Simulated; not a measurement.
# C2H5LiS: geometry optimisation

The task: find the minimum of C2H5LiS nearest to the start.

Program: an electronic-structure code. Level of theory: RKS PBE-D4/def2-SVP. These are calculated values, not measurements.

**1. The system as given**

9 atoms, charge 0, spin multiplicity 1.

Atoms are counted from 1 here; the program's logs count them from 0.

Bond lengths: Li1–C2 2.302 Å, Li1–C3 2.319 Å, Li1–S4 2.180 Å, C2–C3 1.359 Å, C2–H5 1.104 Å, C2–H6 1.104 Å, C3–H7 1.102 Å, C3–H8 1.102 Å, S4–H9 1.365 Å. Angles: C2–Li1–C3 34.2°, C2–Li1–S4 129.7°, C3–Li1–S4 95.5°, Li1–C2–C3 73.6°, Li1–C2–H5 100.9°, Li1–C2–H6 100.6°, C3–C2–H5 121.7°, C3–C2–H6 121.7°, H5–C2–H6 116.5°, Li1–C3–C2 72.2°, Li1–C3–H7 100.6°, Li1–C3–H8 100.3°, C2–C3–H7 122.1°, C2–C3–H8 122.5°, H7–C3–H8 115.4°, Li1–S4–H9 92.7°.

Coordinates:

```
Li   -1.0889    0.0784   -0.8757
C    -0.1028    1.1145    0.9286
C     0.5410   -0.0713    0.7672
S    -0.6611   -1.8629   -1.7705
H     0.2665    2.0435    0.4591
H    -0.9711    1.2157    1.6032
H     1.4463   -0.1655    0.1458
H     0.2199   -0.9927    1.2784
H     0.3502   -1.3596   -2.5361
```

**2. Relaxation**

Input file input.yaml:

```yaml
crystal:
  periodic: [false, false, false]
  atoms:
    - { symbol: Li, position_ang: [-1.088885, 0.078431, -0.875717] }
    - { symbol: C, position_ang: [-0.102786, 1.114501, 0.928605] }
    - { symbol: C, position_ang: [0.540964, -0.071331, 0.767188] }
    - { symbol: S, position_ang: [-0.661072, -1.862932, -1.770471] }
    - { symbol: H, position_ang: [0.266502, 2.043517, 0.459061] }
    - { symbol: H, position_ang: [-0.971111, 1.215692, 1.603176] }
    - { symbol: H, position_ang: [1.44629, -0.165519, 0.145812] }
    - { symbol: H, position_ang: [0.219893, -0.992702, 1.278414] }
    - { symbol: H, position_ang: [0.350207, -1.359646, -2.536059] }
basis:
  gaussian: { orbitals: def2-SVP }
hamiltonian:
  xc: pbe
  dispersion: d4
output:
  forces: true
relax:
  f_tol: 0.003
  max_steps: 120
```

Command:

```sh
dft run input.yaml --threads 1 --pin off --max-ram 2560MiB --backend cpu --events-out ev --progress --plain --runs-dir out
```

Standard output:

```text
Warning: RAYON_NUM_THREADS=1 ignored (pool sized by the plan → 1); use --threads N
The last accepted step is kept in <dir> (removed where the run ends without a failure and the disk answers)
Engine: dft, aarch64-unknown-linux-gnu
Functional definition: PBE
  parameter kappa = 0.804
  parameter beta = 0.06672455060314922
  exchange = pbe_x(kappa = kappa, mu = beta*pi^2/3)
  correlation = pbe_c(beta = beta)
947 factors; their error is unknown
mean field evaluation 1: about -13175.2802 eV, gradient 5.0e1 eV
mean field evaluation 2: about -13166.2805 eV, gradient 7.4e1 eV
mean field evaluation 4: about -13182.3260 eV, gradient 7.6e0 eV
mean field evaluation 8: about -13182.4806 eV, gradient 2.3e-1 eV
mean field evaluation 16: about -13182.4229 eV, gradient 2.1e-4 eV
mean field -13182.42286291 eV, -484.4451048447 hartree, gradient 6.3e-5 eV, S^2 0.000000; 0 other end points of the search recorded, 0 dependent functions left out
the calculation of the forces begins
reference -13182.42296096 eV, -484.4451084482 hartree; 18, 18 occupied and 62, 62 virtual orbitals, 947 factors
relax step   1: F+E_penalty+E_count = -13182.55736392 eV  Δ(F+E_penalty+E_count) = +0.000e0 eV  max|allowed force component| = 1.825e-2 eV/Å  Δτ_max = 0.0000 Å  (28 SCF iters, accepted)
these checks for a lower state are left out or cut short: starts, cluster_reference, orbital_swaps, neighbouring_geometries, increment
947 factors; their error is unknown
mean field -13182.42293589 eV, -484.4451075269 hartree, gradient 1.4e-5 eV, S^2 0.000000; 0 other end points of the search recorded, 0 dependent functions left out
the calculation of the forces begins
reference -13182.42303393 eV, -484.4451111298 hartree; 18, 18 occupied and 62, 62 virtual orbitals, 947 factors
relax step   2: F+E_penalty+E_count = -13182.55740258 eV  Δ(F+E_penalty+E_count) = -3.866e-5 eV  max|allowed force component| = 1.907e-2 eV/Å  Δτ_max = 0.0046 Å  (23 SCF iters, accepted)
these checks for a lower state are left out or cut short: starts, cluster_reference, orbital_swaps, neighbouring_geometries, increment
947 factors; their error is unknown
mean field -13182.42295223 eV, -484.4451081272 hartree, gradient 2.1e-5 eV, S^2 0.000000; 0 other end points of the search recorded, 0 dependent functions left out
the calculation of the forces begins
reference -13182.42305029 eV, -484.4451117308 hartree; 18, 18 occupied and 62, 62 virtual orbitals, 947 factors
relax step   3: F+E_penalty+E_count = -13182.55746151 eV  Δ(F+E_penalty+E_count) = -5.893e-5 eV  max|allowed force component| = 1.201e-2 eV/Å  Δτ_max = 0.0064 Å  (30 SCF iters, accepted)
these checks for a lower state are left out or cut short: starts, cluster_reference, orbital_swaps, neighbouring_geometries, increment
947 factors; their error is unknown
mean field evaluation 32: about -13182.4808 eV, gradient 4.2e-1 eV
mean field -13182.42293766 eV, -484.4451075918 hartree, gradient 2.1e-5 eV, S^2 0.000000; 0 other end points of the search recorded, 0 dependent functions left out
the calculation of the forces begins
reference -13182.42303574 eV, -484.4451111961 hartree; 18, 18 occupied and 62, 62 virtual orbitals, 947 factors
relax step   4: F+E_penalty+E_count = -13182.55748959 eV  Δ(F+E_penalty+E_count) = -2.807e-5 eV  max|allowed force component| = 4.608e-3 eV/Å  Δτ_max = 0.0102 Å  (30 SCF iters, accepted)
these checks for a lower state are left out or cut short: starts, cluster_reference, orbital_swaps, neighbouring_geometries, increment
947 factors; their error is unknown
mean field -13182.42293535 eV, -484.4451075070 hartree, gradient 1.9e-5 eV, S^2 0.000000; 0 other end points of the search recorded, 0 dependent functions left out
the calculation of the forces begins
reference -13182.42303343 eV, -484.4451111114 hartree; 18, 18 occupied and 62, 62 virtual orbitals, 947 factors
relax step   5: F+E_penalty+E_count = -13182.55749202 eV  Δ(F+E_penalty+E_count) = -2.435e-6 eV  max|allowed force component| = 2.368e-3 eV/Å  Δτ_max = 0.0018 Å  (22 SCF iters, accepted)
947 factors; their error is unknown
mean field evaluation 64: about -13182.4229 eV, gradient 6.3e-5 eV
mean field -13182.42293535 eV, -484.4451075070 hartree, gradient 1.9e-5 eV, S^2 0.000000; 1 other end points of the search recorded, 0 dependent functions left out
the calculation of the forces begins
reference -13182.42303343 eV, -484.4451111114 hartree; 18, 18 occupied and 62, 62 virtual orbitals, 947 factors
Total energy: -13182.55759010 eV, -484.4500559777 hartree
Atom 0 at    -1.088017     0.074454    -0.874737 Å, force    -0.000465     0.000337    -0.000146 eV/Å
Atom 1 at    -0.103143     1.115656     0.926953 Å, force    -0.002342    -0.000071     0.000953 eV/Å
Atom 2 at     0.540537    -0.070815     0.770132 Å, force     0.001881     0.000222    -0.001250 eV/Å
Atom 3 at    -0.649073    -1.867403    -1.763542 Å, force     0.002368     0.000685    -0.001985 eV/Å
Atom 4 at     0.270667     2.042775     0.458213 Å, force    -0.000187     0.001325     0.000079 eV/Å
Atom 5 at    -0.972378     1.216367     1.600369 Å, force     0.000599     0.000665    -0.000190 eV/Å
Atom 6 at     1.448124    -0.168784     0.153462 Å, force     0.000776    -0.001473    -0.000079 eV/Å
Atom 7 at     0.215818    -0.989945     1.282819 Å, force    -0.000436    -0.000732     0.000841 eV/Å
Atom 8 at     0.337467    -1.352294    -2.553661 Å, force    -0.002195    -0.000958     0.001777 eV/Å
Dipole moment:    -0.031422     1.014965     0.484558 e Å
```

It took 15 s on 1 thread of Arm Neoverse V1, shared host; peak memory 0.12 GiB.

Relaxation path:

| step | energy from step 1 (eV) | largest force component (eV/Å) |
| --- | --- | --- |
| 1 | 0.0000 | 0.0182 |
| 2 | 0.0000 | 0.0191 |
| 3 | -0.0001 | 0.0120 |
| 4 | -0.0001 | 0.0046 |
| 5 | -0.0001 | 0.0024 |

Close pairs (by a distance rule), those that changed most:

```
  bond  before (Å)  after (Å)  change (Å)
 C3–H7       1.102      1.102      -0.000
 C2–H5       1.104      1.104      -0.000
 S4–H9       1.365      1.365      +0.000
Li1–C2       2.302      2.302      -0.000
Li1–S4       2.180      2.180      +0.000
Li1–C3       2.319      2.319      +0.000
 C3–H8       1.102      1.101      -0.000
 C2–H6       1.104      1.104      -0.000
```

**3. Summary of results**

```
             quantity      value
        energy gained  0.0001 eV
root mean square move    0.010 Å
        dipole moment     5.40 D
```

Bond lengths: Li1–C2 2.302 Å, Li1–C3 2.319 Å, Li1–S4 2.180 Å, C2–C3 1.359 Å, C2–H5 1.104 Å, C2–H6 1.104 Å, C3–H7 1.102 Å, C3–H8 1.101 Å, S4–H9 1.365 Å. Angles: C2–Li1–C3 34.2°, C2–Li1–S4 129.5°, C3–Li1–S4 95.3°, Li1–C2–C3 73.6°, Li1–C2–H5 101.1°, Li1–C2–H6 100.5°, C3–C2–H5 121.6°, C3–C2–H6 121.5°, H5–C2–H6 116.7°, Li1–C3–C2 72.2°, Li1–C3–H7 100.8°, Li1–C3–H8 100.1°, C2–C3–H7 122.2°, C2–C3–H8 122.4°, H7–C3–H8 115.4°, Li1–S4–H9 92.6°. No frequencies were computed here.
